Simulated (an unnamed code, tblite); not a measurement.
# Cd₂TeS with GFN1-xTB from a Python script

These are simulated results from tblite 0.8.0, not measurements. The cell was built from a prototype and was relaxed with r2SCAN in plane waves (unnamed code). It may be hypothetical. All runs are without spin polarisation.

It is trigonal, R3m (No. 160); a = 4.394 Å, c = 21.608 Å in the conventional setting, 30.11 Å³ an atom. S is surrounded by 4 Cd at 2.54–2.63 Å; Te is surrounded by 4 Cd at 2.78–2.83 Å; Cd is surrounded by 3 S at 2.63 Å and 1 Te at 2.83 Å; Cd is surrounded by 1 S at 2.54 Å and 3 Te at 2.78 Å.

tblite solves periodic systems at the zone centre alone, so the script builds a cluster of 3×3×1 conventional cells (108 atoms), which folds in a coarse mesh of k points.

Input script:

```python
import json
from ase import Atoms
from ase.build import make_supercell
from ase.units import Bohr, GPa, Hartree
from tblite.interface import Calculator

atoms = Atoms(['S', 'Te', 'Cd', 'Cd'],
              cell=[[2.196978, 1.268426, 7.202819], [-2.196978, 1.268426, 7.202819], [0.0, -2.536852, 7.202819]],
              scaled_positions=[[-0.001318, -0.001318, -0.001318], [0.502023, 0.502023, 0.502023], [0.633166, 0.633166, 0.633166], [0.11613, 0.11613, 0.11613]],
              pbc=True)
cluster = make_supercell(atoms, [[0, 3, -3], [3, -3, 0], [-1, -1, -1]])
calc = Calculator('GFN1-xTB', cluster.numbers, cluster.positions / Bohr, lattice=cluster.cell[:] / Bohr, periodic=cluster.pbc)
calc.set('temperature', 0.02 / Hartree)
calc.set('max-iter', 150)
res = calc.singlepoint()
levels = res.get('orbital-energies') * Hartree
nv = round(res.get('orbital-occupations').sum() / 2)
cells = len(cluster) // len(atoms)
out = {'energy_per_cell': res.get('energy') * Hartree / cells, 'homo': levels[nv - 1], 'lumo': levels[nv],
       'stress': (-res.get('virial') * Hartree / cluster.get_volume() / GPa).tolist(), 'charges': res.get('charges')[:len(atoms)].tolist(), 'electrons': 2 * nv / cells}
json.dump(out, open('results.json', 'w'))
for key, value in out.items():
    print(key, value)
```

Command: `python run.py`.

Output:

```
------------------------------------------------------------
  cycle        total energy    energy error   density error
------------------------------------------------------------
      1     -246.8647191979  -2.4638881E+02   5.7498792E-01
      2     -237.3826341038   9.4820851E+00   4.7255703E-01
      3     -248.5278287181  -1.1145195E+01   3.2996228E-01
      4     -252.4008268815  -3.8729982E+00   6.3733562E-02
      5     -252.2269143894   1.7391249E-01   5.7212696E-02
      6     -252.4446374539  -2.1772306E-01   4.2305366E-02
      7     -252.6072582595  -1.6262081E-01   1.9197916E-02
      8     -252.6300268338  -2.2768574E-02   9.4652960E-03
      9     -252.4815551453   1.4847169E-01   3.7724126E-02
     10     -252.5512544892  -6.9699344E-02   2.7965067E-02
     11     -252.5293839150   2.1870574E-02   3.1709541E-02
     12     -252.5308168929  -1.4329778E-03   3.1038680E-02
     13     -252.5982917863  -6.7474893E-02   1.8980075E-02
     14     -252.6254632806  -2.7171494E-02   1.0811389E-02
     15     -252.6348090043  -9.3457237E-03   5.8353834E-03
     16     -252.6383837374  -3.5747331E-03   1.4436198E-03
     17     -252.6386125046  -2.2876719E-04   2.2256227E-04
     18     -252.6386154958  -2.9911691E-06   1.4921594E-04
     19     -252.6386163672  -8.7138318E-07   1.1935505E-04
     20     -252.6386179555  -1.5883424E-06   8.5514277E-06
     21     -252.6386179540   1.4956640E-09   9.0829535E-06
------------------------------------------------------------

energy_per_cell -254.61655399293102
homo -10.046120051207694
lumo -10.046119769105815
stress [[3.161367450252343, 1.994962226252116e-05, -1.3508318150103863e-06], [1.994962226256889e-05, 3.1613866051383135, -3.065517512133176e-06], [-1.350831815016435e-06, -3.0655175121887182e-06, 2.073664386996225]]
charges [-0.24480785782451409, -0.03743953124110955, 0.1486732960777294, 0.13362391099810522]
electrons 16.0
```

The cycle table is in hartree for the whole cluster, and the lines after it are in eV (the energy for one cell). The printed stress is in GPa and positive in compression, and the pressure is its mean diagonal.

GFN1-xTB gives no gap at the points read. On the same cell, plane-wave PBE (unnamed code, 8×8×8 k points and the special points) gives a gap of 0.07 eV and r2SCAN a gap of 0.46 eV; on shared hosts these took about 36 and 68 core-seconds on the 4-atom cell. Spin-orbit coupling, left out in all these runs, can cut or reorder the gap by tenths of an eV, up to about 1 eV with Pb or Bi.

The same script was run on cells scaled at fixed shape and fractional coordinates:

```tsv
volume (Å³/atom)	energy (meV/atom)	pressure (GPa, positive in compression)	gap (eV)
26.50	155.5	12.05	0.00
28.30	52.0	6.64	0.00
30.11	0.0	2.80	0.00
31.91	-15.1	0.01	0.00
33.72	-3.0	-2.04	0.00
```

A Birch-Murnaghan fit puts the minimum at 31.92 Å³/atom, 6.0 % above the given cell, with a bulk modulus of 41.8 GPa at fixed shape.

xTB was fitted mostly to molecules, and a small cluster samples few k points, so gaps, pressures and kinks along a curve can be far from a solid's.

Spin-orbit coupling is left out, which matters wherever the heavy atoms make up the band edges.
